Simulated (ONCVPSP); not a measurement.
# Be, ONCV: a sweep of the qcut of the d channel

Aim: generate and test one potential in full, then change the qcut of the d channel and see what happens to hardness, ghosts and transferability.

The numbers are computed with ONCVPSP 4.0.1 (PBE, scalar-relativistic, spin-unpolarised reference atom).

## Step 1: Settings

Typed settings, in words:

* element: beryllium (Be, Z = 4)
* type: optimised norm-conserving Vanderbilt (ONCV)
* frozen core: [He]
* valence charge: 2
* reference configuration: 2s2
* partial waves: 2s: rc 1.95 bohr, ncon 4, nbas 7, qcut 3.5 1/bohr, 3 projectors, debl 2.1 Ha; p scattering state at 0.23 Ha: rc 1.60 bohr, ncon 3, nbas 6, qcut 5.9 1/bohr, 3 projectors, debl 2.4 Ha; d scattering state at 0.25 Ha: rc 1.65 bohr, ncon 3, nbas 6, qcut 3.7 1/bohr, 2 projectors, debl 1.7 Ha
* local potential: polynomial inside 1.00 bohr (lpopt 5, dvloc0 0 Ha)
* core correction: Teter function, parameters optimised by the program

An earlier all-electron run gives the scale for the radii.

All-electron outer shells of the reference configuration (PBE, scalar-relativistic, ld1.x):

| shell | level (eV) | outermost node (bohr) | outermost maximum (bohr) |
| --- | --- | --- | --- |
| 1s | -106.21 | – | 0.27 |
| 2s | -5.61 | 0.59 | 2.04 |
| 2p | -2.02 | – | 2.28 |

## Step 2: Generation of the first potential

File Be.dat:

```
# ATOM AND REFERENCE CONFIGURATION
# atsym  z   nc   nv     iexc    psfile
  Be 4.00    1    1        4      upf
#
#   n    l    f
    1    0    2.00
    2    0    2.00
#
# PSEUDOPOTENTIAL AND OPTIMIZATION
# lmax
    2
#
#   l,   rc,      ep,       ncon, nbas, qcut
    0    1.95    0.00    4    7    3.50
    1    1.60    0.23    3    6    5.90
    2    1.65    0.25    3    6    3.70
#
# LOCAL POTENTIAL
# lloc, lpopt,  rc(5),   dvloc0
    4    5    1.00    0.00
#
# VANDERBILT-KLEINMAN-BYLANDER PROJECTORs
# l, nproj, debl
    0    3    2.10
    1    3    2.40
    2    2    1.70
#
# MODEL CORE CHARGE
# icmod, fcfact, rcfact
    4    0.65    0.00
#
# LOG DERIVATIVE ANALYSIS
# epsh1, epsh2, depsh
   -2.00    5.00    0.02
#
# OUTPUT GRID
# rlmax, drl
    6.00    0.01
#
# TEST CONFIGURATIONS
# ncnf
    4
# nvcnf
#   n    l    f
    1
    2    0    1.00
#
    1
    2    0    1.50
#
    2
    2    0    1.00
    2    1    1.00
#
    2
    2    0    0.00
    2    1    1.00
#
```

Launch:

```
$ oncvpsp.x < Be.dat > Be.out
```

Output in Be.out (without the consistency checks and plot data):

```text
ONCVPSP  (Optimized Norm-Conservinng Vanderbilt PSeudopotential)
scalar-relativistic version 4.0.1

#   n    l    f        energy (Ha)
    1    0    2.00    -3.9032592E+00
    2    0    2.00    -2.0615309E-01

Reference configufation results
  iterations    23
  all-electron total energy (Ha)   -1.46328711D+01

Begin loop to  construct optimized pseudo wave functions
and semi-local pseudopoentials for all angular momenta

   Wellstate for l =  0  n =  4
     eigenvalue =   1.8938
     asymptotic potential =   2.3938
     half-point radius =  4.0284

   Wellstate for l =  0  n =  5
     eigenvalue =   3.9938
     asymptotic potential =   4.4938
     half-point radius =  3.7264

Calculating optimized projector #   1

 for l=   0

    Fraction of norm inside rc  0.317894
    Optimizing pswf for qcut=   3.51 a_B^-1,  ecut=   6.14 Ha
    Residual kinetic energy error=  4.52D-04 Ha

    Energy error per electron        Cutoff
         Ha          eV             Ha
         0.01000     0.27211        2.39
         0.00100     0.02721        5.28
         0.00010     0.00272       14.64
         0.00001     0.00027       29.71

Calculating optimized projector #   2

 for l=   0

    Fraction of norm inside rc  0.137402
    Optimizing pswf for qcut=   3.51 a_B^-1,  ecut=   6.14 Ha
    Residual kinetic energy error=  7.95D-03 Ha

    Energy error per electron        Cutoff
         Ha          eV             Ha
         0.01000     0.27211        5.92
         0.00100     0.02721        9.74
         0.00010     0.00272       31.05
         0.00001     0.00027       39.63

Calculating optimized projector #   3

 for l=   0

    Fraction of norm inside rc  0.137118
    Optimizing pswf for qcut=   3.51 a_B^-1,  ecut=   6.14 Ha
    Residual kinetic energy error=  1.12D-01 Ha

    Energy error per electron        Cutoff
         Ha          eV             Ha
         0.01000     0.27211        9.22
         0.00100     0.02721       19.57
         0.00010     0.00272       50.10
         0.00001     0.00027       62.17

WARNING wellstate: moderately localized bound state found for n= 2 l=  1
WARNING scattering state with energy  0.05000000
WARNING will be used for the first projector

   Wellstate for l =  1  n =  2
     eigenvalue =   0.0500
     asymptotic potential =   0.5500
     half-point radius =  3.0961

   Wellstate for l =  1  n =  4
     eigenvalue =   2.4500
     asymptotic potential =   2.9500
     half-point radius =  3.4103

   Wellstate for l =  1  n =  5
     eigenvalue =   4.8500
     asymptotic potential =   5.3500
     half-point radius =  3.2052

Calculating optimized projector #   1

 for l=   1

    Fraction of norm inside rc  0.335784
    Optimizing pswf for qcut=   5.91 a_B^-1,  ecut=  17.47 Ha
    Residual kinetic energy error=  3.29D-05 Ha

    Energy error per electron        Cutoff
         Ha          eV             Ha
         0.01000     0.27211        7.28
         0.00100     0.02721       11.87
         0.00010     0.00272       15.64
         0.00001     0.00027       36.95

Calculating optimized projector #   2

 for l=   1

    Fraction of norm inside rc  0.139795
    Optimizing pswf for qcut=   5.91 a_B^-1,  ecut=  17.47 Ha
    Residual kinetic energy error=  6.90D-04 Ha

    Energy error per electron        Cutoff
         Ha          eV             Ha
         0.01000     0.27211       12.05
         0.00100     0.02721       16.75
         0.00010     0.00272       31.41
         0.00001     0.00027       58.10

Calculating optimized projector #   3

 for l=   1

    Fraction of norm inside rc  0.126739
    Optimizing pswf for qcut=   5.91 a_B^-1,  ecut=  17.47 Ha
    Residual kinetic energy error=  4.73D-03 Ha

    Energy error per electron        Cutoff
         Ha          eV             Ha
         0.01000     0.27211       15.30
         0.00100     0.02721       20.91
         0.00010     0.00272       36.56
         0.00001     0.00027       63.55

   Wellstate for l =  2  n =  3
     eigenvalue =   0.2500
     asymptotic potential =   0.7500
     half-point radius =  6.9842

   Wellstate for l =  2  n =  4
     eigenvalue =   1.9500
     asymptotic potential =   2.4500
     half-point radius =  3.4557

Calculating optimized projector #   1

 for l=   2

    Fraction of norm inside rc  0.012518
    Optimizing pswf for qcut=   3.69 a_B^-1,  ecut=   6.81 Ha
    Residual kinetic energy error=  4.48D-05 Ha

    Energy error per electron        Cutoff
         Ha          eV             Ha
         0.01000     0.27211        1.25
         0.00100     0.02721        2.73
         0.00010     0.00272        5.51
         0.00001     0.00027       10.23

Calculating optimized projector #   2

 for l=   2

    Fraction of norm inside rc  0.188701
    Optimizing pswf for qcut=   3.69 a_B^-1,  ecut=   6.81 Ha
    Residual kinetic energy error=  3.12D-03 Ha

    Energy error per electron        Cutoff
         Ha          eV             Ha
         0.01000     0.27211        5.45
         0.00100     0.02721        9.83
         0.00010     0.00272       18.13
         0.00001     0.00027       46.60

Construct Vanderbilt / Kleinmman-Bylander projectors

B matrix Hermiticity error, ll=   0
   1   2   -4.5818E-05
   1   3    4.2989E-05
   2   3    6.1330E-05

  Orthonormal projector coefficients  4.3403E+00  1.6911E+00  3.3266E-01

B matrix Hermiticity error, ll=   1
   1   2   -5.2246E-05
   1   3    2.0003E-05
   2   3    6.6768E-05

  Orthonormal projector coefficients -3.8842E+00 -1.9641E+00 -5.5308E-01

B matrix Hermiticity error, ll=   2
   1   2    7.6897E-06

  Orthonormal projector coefficients -3.3672E+00 -3.5489E-01

Model core correction analysis
  based on d2Exc/dn_idn_j

d2excae - all-electron derivatives

   -4.636364D-02

d2excps - pseudofunction derivatives with no core correction

   -4.798286D-02

rms 2nd derivative error    1.619219E-03

rmatch, rhocmatch    1.0271    0.2594

Coarse scan for minimum error
  matrix elements: rms 2nd-derivative errors (mHa)
  column index : amplitude prefactor to rhocmatch
  row index : scale prefactor to rmatch

         1.500  2.000  2.500  3.000  3.500  4.000  4.500  5.000  5.500  6.000

  1.0    1.505  1.591  1.660  1.709  1.737  1.750  1.750  1.740  1.722  1.698
  1.1    1.339  1.410  1.484  1.548  1.597  1.634  1.659  1.673  1.678  1.675
  1.2    1.136  1.175  1.238  1.304  1.365  1.417  1.461  1.496  1.522  1.540
  1.3    0.902  0.899  0.938  0.996  1.059  1.120  1.175  1.224  1.264  1.297
  1.4    0.643  0.590  0.600  0.641  0.696  0.755  0.811  0.862  0.905  0.940
  1.5    0.361  0.255  0.227  0.242  0.278  0.320  0.362  0.399  0.428  0.448
  1.6    0.057  0.108  0.183  0.208  0.208  0.200  0.191  0.187  0.191  0.204
  1.7    0.273  0.508  0.643  0.724  0.779  0.823  0.867  0.914  0.969  1.032
  1.8    0.637  0.953  1.165  1.321  1.448  1.563  1.676  1.791  1.911  2.037
  1.9    1.042  1.455  1.761  2.007  2.223  2.425  2.621  2.815  3.012  3.210

Nelder-Mead iteration
 converged in  20 steps
amplitude prefactor, scale prefactor
    1.5000    1.6180

Optimized Teter model core charge

d2excps - pseudofunction derivatives with core correction

   -4.636360D-02

rms 2nd derivative error    4.032284E-08

Pseudoatom total energy   -1.004950

Diagnostic tests using Vanderbilt-Kleinman-Bylander pseudopotentials
  1 or more projectors used as specified by nproj input data

   l    rcore       rmatch      e in        delta e   norm test  slope test

   0   1.9597466   2.0192487  -0.2061531  -0.0000006   1.0000135   0.9999134
   0   1.9597466   2.0192487   1.8938469   0.0000058   1.0000941   1.0000941
   0   1.9597466   2.0192487   3.9938469   0.0000656   1.0001609   1.0001609

   1   1.6086685   1.6575111   0.0500000  -0.0000365   1.0000288   1.0000288
   1   1.6086685   1.6575111   2.4500000  -0.0000074   1.0001126   1.0001126
   1   1.6086685   1.6575111   4.8500000  -0.0000080   1.0001941   1.0001941

   2   1.6575111   1.7078368   0.2500000  -0.0000653   1.0000323   1.0000323
   2   1.6575111   1.7078368   1.9500000  -0.0000496   1.0000720   1.0000720

 Testing for bound ghosts
   n   l    E NL Schr. Eq   E Basis Diag.   E Cutoff

   1   0       -0.206154       -0.195979     67.83

   2   1       -0.074176       -0.016202     85.22

 Testing for highly-localized positive-energy ghosts
       l    <radius>/rc     E Basis Diag.   E Cutoff

Test configuration 0

   n   l     f        eae           eps        diff
   1   0  2.0000   -3.90325919
   2   0  2.0000   -0.20615309   -0.20615367   -5.80D-07

    Total energies and differences
      AE_ref= -1.46328711D+01  AE_tst= -1.46328711D+01  dif=  0.00D+00
      PS_ref= -1.00494985D+00  PS_tst= -1.00494985D+00  dif=  8.88D-16
      PSP excitation error= -8.88D-16

Test configuration 1

   n   l     f        eae           eps        diff
   1   0  2.0000   -4.32864212
   2   0  1.0000   -0.50348368   -0.50308220    4.01D-04

    Total energies and differences
      AE_ref= -1.46328711D+01  AE_tst= -1.42818952D+01  dif=  3.51D-01
      PS_ref= -1.00494985D+00  PS_tst= -6.54067520D-01  dif=  3.51D-01
      PSP excitation error=  9.36D-05

Test configuration 2

   n   l     f        eae           eps        diff
   1   0  2.0000   -4.10095771
   2   0  1.5000   -0.34904321   -0.34899081    5.24D-05

    Total energies and differences
      AE_ref= -1.46328711D+01  AE_tst= -1.44946650D+01  dif=  1.38D-01
      PS_ref= -1.00494985D+00  PS_tst= -8.66751512D-01  dif=  1.38D-01
      PSP excitation error=  7.77D-06

Test configuration 3

   n   l     f        eae           eps        diff
   1   0  2.0000   -3.95544474
   2   0  1.0000   -0.22655532   -0.22661528   -6.00D-05
   2   1  1.0000   -0.09315356   -0.09330946   -1.56D-04

    Total energies and differences
      AE_ref= -1.46328711D+01  AE_tst= -1.45001177D+01  dif=  1.33D-01
      PS_ref= -1.00494985D+00  PS_tst= -8.72230312D-01  dif=  1.33D-01
      PSP excitation error=  3.39D-05

Test configuration 4

   n   l     f        eae           eps        diff
   1   0  2.0000   -4.34770286
   2   1  1.0000   -0.36215739   -0.36238310   -2.26D-04

    Total energies and differences
      AE_ref= -1.46328711D+01  AE_tst= -1.41382289D+01  dif=  4.95D-01
      PS_ref= -1.00494985D+00  PS_tst= -5.10240434D-01  dif=  4.95D-01
      PSP excitation error= -6.71D-05
```

Wall time 2.8 s (1 thread, shared host).

The projector energies used in the p channel were 0.050, 2.450, 4.850 Ha; the program set a typed value aside.

Partial waves on a coarse radial grid (AE all-electron, PS pseudo):

| r (bohr) | 2s AE | 2s PS |
| --- | --- | --- |
| 0.098 | -0.1937 | 0.0252 |
| 0.195 | -0.2517 | 0.0513 |
| 0.292 | -0.2345 | 0.0797 |
| 0.390 | -0.1755 | 0.1110 |
| 0.488 | -0.0955 | 0.1450 |
| 0.585 | -0.0082 | 0.1810 |
| 0.682 | 0.0798 | 0.2190 |
| 0.780 | 0.1651 | 0.2593 |
| 0.878 | 0.2440 | 0.3013 |
| 0.975 | 0.3146 | 0.3443 |
| 1.072 | 0.3772 | 0.3885 |
| 1.170 | 0.4329 | 0.4332 |
| 1.268 | 0.4814 | 0.4765 |
| 1.365 | 0.5222 | 0.5163 |
| 1.463 | 0.5562 | 0.5517 |
| 1.560 | 0.5833 | 0.5807 |
| 1.658 | 0.6044 | 0.6034 |
| 1.755 | 0.6198 | 0.6195 |
| 1.852 | 0.6300 | 0.6300 |
| 1.950 | 0.6358 | 0.6358 |
| 2.047 | 0.6375 | 0.6375 |
| 2.145 | 0.6356 | 0.6355 |
| 2.242 | 0.6305 | 0.6305 |
| 2.340 | 0.6228 | 0.6227 |
| 2.438 | 0.6127 | 0.6126 |
| 2.535 | 0.6007 | 0.6007 |

Densities times 4π (e/bohr³); a dash where the program caps the true core:

```
r (bohr)  pseudo valence  true core  model core
   0.098          0.1321          –      0.3848
   0.292          0.1489          –      0.3528
   0.488          0.1764          –      0.2956
   0.682          0.2062          –      0.2264
   0.878          0.2355       0.71      0.1569
   1.072          0.2626     0.1921     0.09831
   1.268          0.2825    0.05276     0.05457
   1.463          0.2844    0.01495     0.02657
   1.658          0.2649   0.004312     0.01103
   1.852          0.2314   0.001264    0.003738
   2.047           0.194  0.0003726   0.0009337
   2.242          0.1582  0.0001108   0.0001351
   2.438          0.1263  3.299e-05   2.597e-06
```

## Step 3: Transferability, from the output's test configurations

The tests as a table, with energies relative to 2s2.

| valence configuration | charge | ΔE all-electron (eV) | error AE − PS (meV) |
| --- | --- | --- | --- |
| 2s1 | +1 | 9.551 | +2.5 |
| 2s1.5 | +0.5 | 3.761 | +0.2 |
| 2s1 2p1 | 0 | 3.612 | +0.9 |
| 2s0 2p1 | +1 | 13.460 | -1.8 |

## Step 4: Logarithmic derivatives

Taken from the files of the generation run. The phase is arctan(r·R′/R) of the radial function R, unwrapped, with energies in Ha. A pole is an energy at which the radial function vanishes at the test radius. The pseudo phase is shifted by a multiple of π to meet the all-electron one at the reference energy. Levels narrower than the energy grid can be missing from the poles. The last column is the largest difference on the grid between −0.5 and +0.5 Ha.

| channel | radius (bohr) | reference (Ha) | poles AE | poles PS | window around the reference with phases within 0.05 rad (Ha) | largest difference near zero (rad) |
| --- | --- | --- | --- | --- | --- | --- |
| s | 1.98 | -0.21 | 1.22 | 1.22 | the whole range | 0.000 |
| p | 1.63 | 0.05 | 1.70 | 1.70 | the whole range | 0.000 |
| d | 1.68 | 0.25 | 4.39 | 4.38 | the whole range | 0.000 |

Phases (rad) along the scan:

| E (Ha) | p AE | p PS | d AE | d PS |
| --- | --- | --- | --- | --- |
| -1.98 | 1.095 | 1.095 | 1.232 | 1.232 |
| -1.62 | 1.014 | 1.014 | 1.202 | 1.202 |
| -1.26 | 0.890 | 0.890 | 1.163 | 1.163 |
| -0.90 | 0.679 | 0.679 | 1.113 | 1.113 |
| -0.54 | 0.294 | 0.294 | 1.044 | 1.044 |
| -0.18 | -0.307 | -0.307 | 0.946 | 0.946 |
| 0.18 | -0.847 | -0.847 | 0.796 | 0.796 |
| 0.54 | -1.163 | -1.163 | 0.554 | 0.554 |
| 0.90 | -1.345 | -1.345 | 0.166 | 0.165 |
| 1.26 | -1.464 | -1.464 | -0.336 | -0.336 |
| 1.62 | -1.553 | -1.553 | -0.761 | -0.761 |
| 1.98 | -1.631 | -1.631 | -1.034 | -1.034 |
| 2.34 | -1.710 | -1.710 | -1.203 | -1.203 |
| 2.70 | -1.803 | -1.803 | -1.314 | -1.314 |
| 3.06 | -1.935 | -1.935 | -1.393 | -1.393 |
| 3.42 | -2.163 | -2.163 | -1.453 | -1.453 |
| 3.78 | -2.645 | -2.645 | -1.502 | -1.502 |
| 4.14 | -3.459 | -3.460 | -1.544 | -1.544 |
| 4.50 | -4.015 | -4.015 | -1.582 | -1.583 |
| 4.86 | -4.269 | -4.269 | -1.620 | -1.622 |

## Step 5: Convergence and ghost test

Read off the output, the cutoffs (Ha) at which the residual kinetic energy of the hardest occupied pseudo-wave falls to 1 and 0.1 mHa per electron: 5.3 Ha and 15 Ha.

The program's own ghost test: no bound ghost flagged; no localised positive-energy state flagged.

Cutoff (Ha) at which the first wave of each channel reaches a given error (Ha per electron):

| error | s | p | d |
| --- | --- | --- | --- |
| 1.0e-02 | 2.4 | 7.3 | 1.3 |
| 3.2e-03 | 4.0 | 9.7 | 1.9 |
| 1.0e-03 | 5.3 | 11.9 | 2.7 |
| 3.2e-04 | 7.0 | 13.8 | 4.0 |
| 1.0e-04 | 14.6 | 15.6 | 5.5 |
| 3.2e-05 | 26.2 | 17.7 | 7.4 |
| 1.0e-05 | 29.7 | 36.9 | 10.2 |

(Part 1 of 2 ends here.)
